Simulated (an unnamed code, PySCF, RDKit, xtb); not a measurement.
**Isomers of ScCl3, a sample narrowed down**

A sample of isomers of ScCl3 is drawn. Aim: find which of them has the lowest free energy at 298.15 K, then its properties. The sample is small against all isomers, and the most stable one of this formula need not be in it. One structure proposed beforehand is put among the starts (marked given), to see whether the search confirms or beats it.

Plan: many cheap relaxations first (GFN2-xTB), then density-functional screening, relaxation at PBE0-D4/def2-SVP, vibrations and a final energy. The numbers are computed, not measured.

1 further run of the same task is left out (set aside as unsound or not needed).

## (1) Candidates

Isomers were drawn by moving bonds and hydrogen atoms under normal valences; this is a sample, not all of them. O–O, O–halogen and N–halogen bonds and N–N–N chains are not drawn. That gives 1 candidate.

```tsv
label	SMILES	spin
c761	[Cl][Sc]([Cl])[Cl]	singlet
```

Candidates are built by distance geometry, with a force field where one applies, in up to four conformers (letters a to d). 6 more come from a given structure, shaken or with two atoms exchanged.

## (2) Cheap relaxation of all starts

All 8 starts are relaxed the same way. One of them, c761a (given structure), in full:

Contents of start.xyz:

```xyz
4
c761a
Cl     0.838200     0.685600     2.173500
Cl     0.808800    -2.516700    -0.520700
Cl    -0.835700     1.995900    -1.458000
Sc    -0.755700    -0.225100    -0.215100
```

Started as:

```
xtb start.xyz --gfn 2 --opt
```

What it wrote (excerpt; [...] marks lines left out):

```text
* xtb version 6.7.1
[...]
          :  # basis functions                  40          :
[...]
          :  # electrons                        24          :
[...]
          :  Hamiltonian                  GFN2-xTB          :
[...]
          :  net charge                          0          :
          :  unpaired electrons                  0          :
[...]
   *** convergence criteria satisfied after 15 iterations ***
[...]
   *** GEOMETRY OPTIMIZATION CONVERGED AFTER 14 ITERATIONS ***
[...]
   *** convergence criteria satisfied after 3 iterations ***
[...]
         ::                     SUMMARY                     ::
         :::::::::::::::::::::::::::::::::::::::::::::::::::::
         :: total energy             -14.801827140758 Eh    ::
         :: gradient norm              0.000142914145 Eh/a0 ::
         :: HOMO-LUMO gap              1.849984687254 eV    ::
         ::.................................................::
         :: SCC energy               -14.825208777516 Eh    ::
         :: -> isotropic ES            0.087495884334 Eh    ::
         :: -> anisotropic ES          0.003590192408 Eh    ::
         :: -> anisotropic XC         -0.004696850778 Eh    ::
         :: -> dispersion             -0.003712739950 Eh    ::
         :: repulsion energy           0.023381636758 Eh    ::
         :: add. restraining           0.000000000000 Eh    ::
         :: total charge              -0.000000000000 e     ::
         :::::::::::::::::::::::::::::::::::::::::::::::::::::
[...]
        12        2.0000           -0.4592427             -12.4966 (HOMO)
        13                         -0.3912570             -10.6466 (LUMO)
[...]
     #   Z          covCN         q      C6AA      α(0)
     1  17          0.738    -0.310   108.815    15.956
     2  17          0.738    -0.310   108.815    15.956
     3  17          0.738    -0.310   108.815    15.956
     4  21          2.214     0.929   191.852    30.940
[...]
     #   Z sym  total        # sym  WBO       # sym  WBO       # sym  WBO
 ---------------------------------------------------------------------------
     1  17      1.184 --     4      1.024
     2  17      1.184 --     4      1.024
     3  17      1.184 --     4      1.024
     4  21      3.073 --     3      1.024     1      1.024     2      1.024
 ---------------------------------------------------------------------------
[...]
molecular dipole:
                 x           y           z       tot (Debye)
 q only:       -0.934      -0.272       0.294
   full:       -1.015      -0.296       0.319       2.806
molecular quadrupole (traceless):
[...]
          | TOTAL ENERGY              -14.801827140758 Eh   |
          | GRADIENT NORM               0.000142914145 Eh/α |
          | HOMO-LUMO GAP               1.849984687254 eV   |
           -------------------------------------------------
[...]
```

## (3) Distinct minima at GFN2-xTB

6 of the 8 relaxations converged; 2 ended on a minimum already found. 4 distinct structures remain:

```tsv
label	start	SMILES after	spin	energy (kcal/mol)
c979	altered	[Cl][Sc]([Cl])[Cl]	singlet	0.0
c549	altered	[Cl][Sc]([Cl])[Cl]	triplet	59.8
c265	altered	[Cl][Sc]([Cl])[Cl]	triplet	59.8
c091	altered	[Cl][Cl][Sc][Cl] ‡	singlet	72.3
```

‡ marks the bonded skeleton alone, with all bonds drawn single: no Lewis structure was assigned that passes a check against the bond lengths.

GFN2-xTB has no spin polarisation, so it can't rank spin states and is rough for open shells.

## (4) Single points on the low minima

A choice of the minima (the low ones first, few conformers of a pattern, up to a cap) and the lowest that fell apart get a single point at r2SCAN-D4/def2-SVP on the tight-binding geometry, and one at HF/STO-3G for comparison. The lowest singlets are also tried as triplets at the same geometry (label ending in t). The first, c979:

Contents of input.yaml:

```yaml
crystal:
  periodic: [false, false, false]
  atoms:
    - {symbol: Cl, position_ang: [0.498121, 0.476794, 1.989234]}
    - {symbol: Cl, position_ang: [0.468531, -2.119605, -0.739005]}
    - {symbol: Cl, position_ang: [-0.273946, 1.482473, -1.555963]}
    - {symbol: Sc, position_ang: [-0.331284, -0.147759, -0.006752]}
basis:
  gaussian:
    orbitals: def2-SVP
hamiltonian:
  xc: r2scan
  dispersion: d4
scf:
  lower_state_search: off
output: {orbitals: {seedname: orbitals}}
```

Started as:

```
dft run input.yaml --threads 2 --pin off --max-ram 5220MiB --events-out events.jsonl --progress --plain --runs-dir runs
```

What it wrote (excerpt; [...] marks lines left out):

```text
Warning: RAYON_NUM_THREADS=2 ignored (pool sized by the plan → 2); use --threads N
Functional definition: r2SCAN
  name "r2SCAN"
[...]
967 factors; their error is unknown
[...]
mean field -58257.41310294 eV, -2140.9204432401 hartree, gradient 5.2e-6 eV, S^2 0.000000; 0 other end points of the search recorded, 0 dependent functions left out
reference -58257.41315195 eV, -2140.9204450412 hartree; 36, 36 occupied and 49, 49 virtual orbitals, 967 factors
Total energy: -58257.44266202 eV, -2140.9215295163 hartree
Checks for a lower state left out: stability, starts, cluster_reference, orbital_swaps, neighbouring_geometries, increment
```

It took 2.2 s on 2 threads of Arm Neoverse V2, shared host.

Relative energies in kcal/mol, each column from its lowest structure that stays in one piece:

```tsv
label	SMILES	spin	GFN2-xTB	HF/STO-3G	r2SCAN-D4/def2-SVP
c979	[Cl][Sc]([Cl])[Cl]	singlet	0.0	0.0	0.0
c265	[Cl][Sc]([Cl])[Cl]	triplet	59.8	123.8	89.1
c549	[Cl][Sc]([Cl])[Cl]	triplet	59.8	124.4	89.8
c091t	[Cl][Cl][Sc][Cl] ‡	triplet	–	–	140.4
c091	[Cl][Cl][Sc][Cl] ‡	singlet	72.3	210.9	153.0
```

‡ marks the bonded skeleton alone, with all bonds drawn single: no Lewis structure was assigned that passes a check against the bond lengths.

## (5) Third filter: density-functional geometries

3 candidates are relaxed at PBE0-D4/def2-SVP (chosen among the lowest in one piece, with other spins of them). The first, c979:

input.yaml: that of step 4 with these lines changed.

```diff
@@ -11,3 +11,3 @@
 hamiltonian:
-  xc: r2scan
+  xc: pbe0
   dispersion: d4
@@ -15,2 +15,3 @@
   lower_state_search: off
-output: {orbitals: {seedname: orbitals}}
+relax:
+  f_tol: 0.003
```

Started as:

```
dft run input.yaml --threads 2 --pin off --max-ram 5220MiB --events-out events.jsonl --progress --plain --runs-dir runs
```

What it wrote (excerpt; [...] marks lines left out):

```text
Warning: RAYON_NUM_THREADS=2 ignored (pool sized by the plan → 2); use --threads N
[...]
Functional definition: PBE0
  name "PBE0"
[...]
903 factors; integrals over basis functions are off by at most 1.8e-4 eV
[...]
mean field -58242.76206887 eV, -2140.3820276691 hartree, gradient 3.3e-7 eV, S^2 0.000000; 0 other end points of the search recorded, 0 dependent functions left out
[...]
reference -58242.76214822 eV, -2140.3820305850 hartree; 36, 36 occupied and 49, 49 virtual orbitals, 903 factors
relax step   1: F+E_penalty+E_count = -58242.87456587 eV  Δ(F+E_penalty+E_count) = +0.000e0 eV  max|allowed force component| = 3.208e-1 eV/Å  Δτ_max = 0.0000 Å  (15 SCF iters, accepted)
[...]
relax step   5: F+E_penalty+E_count = -58242.97716052 eV  Δ(F+E_penalty+E_count) = -2.969e-4 eV  max|allowed force component| = 2.027e-3 eV/Å  Δτ_max = 0.0201 Å  (18 SCF iters, accepted)
[...]
relax step   6: F+E_penalty+E_count = -58242.97716499 eV  Δ(F+E_penalty+E_count) = -4.464e-6 eV  max|allowed force component| = 8.461e-4 eV/Å  Δτ_max = 0.0032 Å  (13 SCF iters, accepted)
Total energy: -58242.97724483 eV, -2140.3899352395 hartree
Atom 0 at     0.368302     0.474159     2.096830 Å, force    -0.000092    -0.000407    -0.000846 eV/Å
Atom 1 at     0.337263    -2.224464    -0.740784 Å, force    -0.000091     0.000641     0.000188 eV/Å
Atom 2 at    -0.434444     1.519322    -1.590465 Å, force     0.000194    -0.000782     0.000466 eV/Å
Atom 3 at     0.090302    -0.077114    -0.078067 Å, force    -0.000011     0.000549     0.000191 eV/Å
Dipole moment:    -0.000106    -0.000120     0.000061 e Å
Checks for a lower state left out: stability, starts, cluster_reference, orbital_swaps, neighbouring_geometries, increment
```

Run time: 11 s. Hardware: 2 threads of Arm Neoverse V2, shared host.

Energy change by step (eV): 0.0000, -0.0380, -0.0802, -0.1023, -0.1026, -0.1026.

After the run. Bond lengths: Cl1–Sc4 2.261 Å, Cl2–Sc4 2.261 Å, Cl3–Sc4 2.261 Å. Angles: Cl1–Sc4–Cl2 120.0°, Cl1–Sc4–Cl3 120.0°, Cl2–Sc4–Cl3 120.0°.

## (6) After refinement

```tsv
label	spin	r2SCAN-D4/def2-SVP (kcal/mol)	PBE0-D4/def2-SVP, relaxed (kcal/mol)	time	note
c979	singlet	0.0	0.0	11 s	
c265	triplet	89.1	84.2	66 s	
c549	triplet	89.8	84.2	83 s	same minimum as c265
```

c979: Bond lengths: Cl1–Sc4 2.261 Å, Cl2–Sc4 2.261 Å, Cl3–Sc4 2.261 Å. Angles: Cl1–Sc4–Cl2 120.0°, Cl1–Sc4–Cl3 120.0°, Cl2–Sc4–Cl3 120.0°.

c265: Bond lengths: Cl1–Sc4 2.472 Å, Cl2–Sc4 2.297 Å, Cl3–Sc4 2.473 Å. Angles: Cl1–Sc4–Cl2 146.9°, Cl1–Sc4–Cl3 65.8°, Cl2–Sc4–Cl3 147.3°.

c549: Bond lengths: Cl1–Sc4 2.473 Å, Cl2–Sc4 2.297 Å, Cl3–Sc4 2.473 Å. Angles: Cl1–Sc4–Cl2 147.1°, Cl1–Sc4–Cl3 65.8°, Cl2–Sc4–Cl3 147.1°.

## (7) Are they minima? Harmonic frequencies

The lowest few in one piece go on as finalists. Harmonic vibrations at PBE0-D4/def2-SVP test each finalist and give the zero-point energy and the thermal terms. The first, c979:

Contents of input.yaml:

```yaml
crystal:
  periodic: [false, false, false]
  atoms:
    - {symbol: Cl, position_ang: [0.368302, 0.474159, 2.096830]}
    - {symbol: Cl, position_ang: [0.337263, -2.224464, -0.740784]}
    - {symbol: Cl, position_ang: [-0.434444, 1.519322, -1.590465]}
    - {symbol: Sc, position_ang: [0.090302, -0.077114, -0.078067]}
basis:
  gaussian: {orbitals: def2-SVP}
total_charge: 0
hamiltonian: {xc: pbe0, dispersion: d4}
scf: {lower_state_search: off}
phonons: {}
```

Started as:

```
dft run input.yaml --threads 2 --pin off --max-ram 5220MiB --events-out events.jsonl --progress --plain --runs-dir runs
```

What it wrote (excerpt; [...] marks lines left out):

```text
Warning: RAYON_NUM_THREADS=2 ignored (pool sized by the plan → 2); use --threads N
[... 2 set-up lines as earlier in the session ...]
[...]
903 factors; integrals over basis functions are off by at most 2.4e-4 eV
[...]
mean field -58242.87015267 eV, -2140.3859996754 hartree, gradient 2.7e-6 eV, S^2 0.000000; 0 other end points of the search recorded, 0 dependent functions left out
[...]
reference -58242.87023251 eV, -2140.3860026095 hartree; 36, 36 occupied and 49, 49 virtual orbitals, 903 factors
[...]
903 factors; integrals over basis functions are off by at most 2.4e-4 eV
mean field -58242.87015839 eV, -2140.3859998855 hartree, gradient 2.2e-6 eV, S^2 0.000000; 0 other end points of the search recorded, 0 dependent functions left out
[...]
reference -58242.87023823 eV, -2140.3860028195 hartree; 36, 36 occupied and 49, 49 virtual orbitals, 903 factors
[...]
903 factors; integrals over basis functions are off by at most 2.4e-4 eV
[...]
903 factors; integrals over basis functions are off by at most 2.3e-4 eV
[...]
mean field -58242.87008257 eV, -2140.3859970991 hartree, gradient 1.1e-6 eV, S^2 0.000000; 0 other end points of the search recorded, 0 dependent functions left out
[...]
reference -58242.87016241 eV, -2140.3860000332 hartree; 36, 36 occupied and 49, 49 virtual orbitals, 903 factors
Total energy: -58242.97724489 eV, -2140.3899352419 hartree
Atom 0 at     0.368302     0.474159     2.096830 Å, force    -0.000092    -0.000406    -0.000842 eV/Å
Atom 1 at     0.337263    -2.224464    -0.740784 Å, force    -0.000091     0.000639     0.000187 eV/Å
Atom 2 at    -0.434444     1.519322    -1.590465 Å, force     0.000193    -0.000780     0.000464 eV/Å
Atom 3 at     0.090302    -0.077114    -0.078067 Å, force    -0.000010     0.000547     0.000191 eV/Å
Dipole moment:    -0.000106    -0.000120     0.000061 e Å
Vibrations: 63.46 94.33 94.39 355.45 490.05 490.09 cm⁻¹, zero-point energy 0.098430 eV
Checks for a lower state left out: stability, starts, cluster_reference, orbital_swaps, neighbouring_geometries, increment
```

Wall time 40 s (2 threads of Arm Neoverse V2, shared host).

## (8) Zero-point energy and free-energy terms

At 298.15 K and 1 atm, ideal gas, rigid rotor and harmonic oscillator:

```tsv
label	SMILES	spin	point group	lowest mode (cm⁻¹)	zero-point (kcal/mol)	G − E (kcal/mol)
c979	[Cl][Sc]([Cl])[Cl]	singlet	D3h	63	2.3	-17.4
c265	[Cl][Sc]([Cl])[Cl]	triplet	C2v	48	1.8	-19.4
```

## (9) The final energy

Single points at CCSD(T)/def2-SVP + MP2/def2-TZVPP - MP2/def2-SVP on the refined geometries decide the order.

c979, CCSD(T)/def2-SVP:

Contents of input.yaml:

```yaml
basis:
  gaussian: {orbitals: def2-SVP}
crystal:
  periodic: [false, false, false]
  atoms:
    - symbol: Cl
      position_ang: [0.368302, 0.474159, 2.096830]
    - symbol: Cl
      position_ang: [0.337263, -2.224464, -0.740784]
    - symbol: Cl
      position_ang: [-0.434444, 1.519322, -1.590465]
    - symbol: Sc
      position_ang: [0.090302, -0.077114, -0.078067]
correlation: {method: ccsd_t, frozen_orbitals: {Sc: 5, Cl: 5}}
```

Started as:

```
dft run input.yaml --threads 2 --pin off --max-ram 5220MiB --events-out events.jsonl --progress --plain --runs-dir runs
```

What it wrote (excerpt; [...] marks lines left out):

```text
Warning: RAYON_NUM_THREADS=2 ignored (pool sized by the plan → 2); use --threads N
Functional definition: HF
  name "HF"
[...]
822 factors; integrals over basis functions are off by at most 8.4e-4 eV
[...]
mean field -58178.09205448 eV, -2138.0054484751 hartree, gradient 4.6e-6 eV, S^2 0.000000; 0 other end points of the search recorded, 0 dependent functions left out
20 core orbitals not correlated: weight in the atoms' cores, before any rotation towards them, 1.000 or more for the frozen orbitals, at most 0.000 for the correlated occupied ones
reference -58178.09205448 eV, -2138.0054484751 hartree; 16, 16 occupied and 49, 49 virtual orbitals, 822 factors
second order -16.39192978 eV of doubles, -0.00000000 eV of singles
cycle   1  -17.16514486 eV  change   -7.7e-1 eV  update   1.1e-1
[...]
cycle   9  -17.55695924 eV  change   -2.0e-5 eV  update   2.5e-5
perturbative correction -0.46681179 eV, -0.0171550168 hartree
Total energy: -58196.11582551 eV, -2138.6678098432 hartree
```

Wall time 3.3 s (2 threads of Arm Neoverse V2, shared host).

## (10) c979 at MP2/def2-TZVPP

Contents of input.yaml:

```yaml
crystal:
  periodic: [false, false, false]
  atoms:
    - {symbol: Cl, position_ang: [0.368302, 0.474159, 2.096830]}
    - {symbol: Cl, position_ang: [0.337263, -2.224464, -0.740784]}
    - {symbol: Cl, position_ang: [-0.434444, 1.519322, -1.590465]}
    - {symbol: Sc, position_ang: [0.090302, -0.077114, -0.078067]}
basis:
  gaussian: {orbitals: def2-TZVPP}
correlation: {method: mp2, frozen_orbitals: {Sc: 5, Cl: 5}}
```

Started as:

```
dft run input.yaml --threads 2 --pin off --max-ram 5220MiB --events-out events.jsonl --progress --plain --runs-dir runs
```

What it wrote:

```text
Warning: RAYON_NUM_THREADS=2 ignored (pool sized by the plan → 2); use --threads N
[... 2 set-up lines as earlier in the session ...]
  exchange = exact_x
  correlation = 0
1189 factors; integrals over basis functions are off by at most 1.0e-3 eV
mean field evaluation 1: about -58191.3247 eV, gradient 2.6e1 eV
mean field evaluation 2: about -58191.4366 eV, gradient 2.6e1 eV
mean field evaluation 4: about -58193.7135 eV, gradient 1.8e0 eV
mean field evaluation 8: about -58193.7502 eV, gradient 1.9e-1 eV
mean field -58193.75052427 eV, -2138.5808866262 hartree, gradient 4.9e-6 eV, S^2 0.000000; 0 other end points of the search recorded, 0 dependent functions left out
20 core orbitals not correlated: weight in the atoms' cores, before any rotation towards them, 1.000 or more for the frozen orbitals, at most 0.000 for the correlated occupied ones
reference -58193.75052427 eV, -2138.5808866262 hartree; 16, 16 occupied and 154, 154 virtual orbitals, 1189 factors
second order -23.11821525 eV of doubles, -0.00000000 eV of singles
Total energy: -58216.86873953 eV, -2139.4304653667 hartree
```

Run time: 3.9 s. Hardware: 2 threads of Arm Neoverse V2, shared host.

## (11) c265 at CCSD(T)/def2-SVP

Contents of input.yaml:

```yaml
basis:
  gaussian:
    orbitals: def2-SVP
crystal:
  periodic: [false, false, false]
  atoms:
    - symbol: Cl
      position_ang: [0.836871, 1.347246, 1.233877]
    - symbol: Cl
      position_ang: [0.503355, -2.719234, -0.829353]
    - symbol: Cl
      position_ang: [-0.585606, 1.723372, -1.011486]
    - symbol: Sc
      position_ang: [0.301557, -0.484379, -0.337901]
total_charge: 0
magnetization:
  spin_polarized: true
  initial_magnetization: 2
correlation:
  method: ccsd_t
  frozen_orbitals: {Sc: 5, Cl: 5}
scf:
  omitted_lower_state_checks: [cluster_reference]
```

Started as:

```
dft run input.yaml --threads 2 --pin off --max-ram 5220MiB --events-out events.jsonl --progress --plain --runs-dir runs
```

What it wrote (excerpt; [...] marks lines left out):

```text
Warning: RAYON_NUM_THREADS=2 ignored (pool sized by the plan → 2); use --threads N
[... 2 set-up lines as earlier in the session ...]
[...]
826 factors; integrals over basis functions are off by at most 8.4e-4 eV
[...]
mean field -58174.80022940 eV, -2137.8844761345 hartree, gradient 7.3e-6 eV, S^2 2.018278; 13 other end points of the search recorded, 0 dependent functions left out
20 core orbitals not correlated: weight in the atoms' cores, before any rotation towards them, 1.000 or more for the frozen orbitals, at most 0.000 for the correlated occupied ones
reference -58174.80022940 eV, -2137.8844761345 hartree; 17, 15 occupied and 48, 50 virtual orbitals, 826 factors
second order -15.38665336 eV of doubles, -0.00000000 eV of singles
cycle   1  -16.45454698 eV  change    -1.1e0 eV  update   8.4e-2
[...]
cycle  18  -16.93330301 eV  change   -1.4e-5 eV  update   9.5e-6
perturbative correction -0.37465457 eV, -0.0137683014 hartree
Total energy: -58192.10818698 eV, -2138.5205318438 hartree
Checks for a lower state left out: cluster_reference
```

Wall time 26 s (2 threads of Arm Neoverse V2, shared host).

## (12) Free energies and the winner

Energies in kcal/mol from c979; G adds the thermal terms to the CCSD(T)/def2-SVP + MP2/def2-TZVPP - MP2/def2-SVP energy. The columns left of the relaxed level are at the tight-binding geometries.

```tsv
label	SMILES	spin	HF/STO-3G	r2SCAN-D4/def2-SVP	PBE0-D4/def2-SVP	HF/def2-SVP	MP2/def2-SVP	CCSD(T)/def2-SVP + MP2/def2-TZVPP - MP2/def2-SVP	G	share at equilibrium	T1
c979	[Cl][Sc]([Cl])[Cl]	singlet	0.0	0.0	0.0	0.0	0.0	0.0	0.0	100.0 %	0.013
c265	[Cl][Sc]([Cl])[Cl]	triplet	123.8	89.1	84.2	75.9	99.1	96.3	94.3	< 0.1 %	0.057
```

Lowest found: c979, `[Cl][Sc]([Cl])[Cl]`, a singlet of point group D3h. Bond lengths: Cl1–Sc4 2.261 Å, Cl2–Sc4 2.261 Å, Cl3–Sc4 2.261 Å. Angles: Cl1–Sc4–Cl2 120.0°, Cl1–Sc4–Cl3 120.0°, Cl2–Sc4–Cl3 120.0°.

```xyz
4

Cl    0.3683    0.4742    2.0968
Cl    0.3373   -2.2245   -0.7408
Cl   -0.4344    1.5193   -1.5905
Sc    0.0903   -0.0771   -0.0781
```

## (13) Density, orbitals and dipole (PBE0/def2-TZVPD)

Contents of input.yaml:

```yaml
crystal:
  periodic: [false, false, false]
  atoms:
    - {symbol: Cl, position_ang: [0.368302, 0.474159, 2.096830]}
    - {symbol: Cl, position_ang: [0.337263, -2.224464, -0.740784]}
    - {symbol: Cl, position_ang: [-0.434444, 1.519322, -1.590465]}
    - {symbol: Sc, position_ang: [0.090302, -0.077114, -0.078067]}
basis:
  gaussian: {orbitals: def2-TZVPD}
hamiltonian: {xc: {name: PBE0}}
output: {forces: true, orbitals: {seedname: orbitals}}
```

Started as:

```
dft run input.yaml --threads 2 --pin off --max-ram 5220MiB --events-out events.jsonl --progress --plain --runs-dir runs
```

What it wrote (excerpt; [...] marks lines left out):

```text
Warning: RAYON_NUM_THREADS=2 ignored (pool sized by the plan → 2); use --threads N
[... 2 set-up lines as earlier in the session ...]
[...]
1484 factors; their error is unknown
[...]
mean field -58258.47016604 eV, -2140.9592895928 hartree, gradient 4.4e-5 eV, S^2 0.000000; 0 other end points of the search recorded, 0 dependent functions left out
[...]
reference -58258.47022648 eV, -2140.9592918137 hartree; 36, 36 occupied and 150, 150 virtual orbitals, 1484 factors
Total energy: -58258.47022648 eV, -2140.9592918137 hartree
Atom 0 at     0.368302     0.474159     2.096830 Å, force     0.020468     0.040372     0.160020 eV/Å
Atom 1 at     0.337263    -2.224464    -0.740784 Å, force     0.018188    -0.158216    -0.048772 eV/Å
Atom 2 at    -0.434444     1.519322    -1.590465 Å, force    -0.038624     0.117357    -0.111359 eV/Å
Atom 3 at     0.090302    -0.077114    -0.078067 Å, force    -0.000032     0.000487     0.000112 eV/Å
Dipole moment:    -0.000100    -0.000114     0.000056 e Å
```

It took 8.7 s on 2 threads of Arm Neoverse V2, shared host; peak memory 0.61 GiB.

(Part 1 of 2 ends here.)
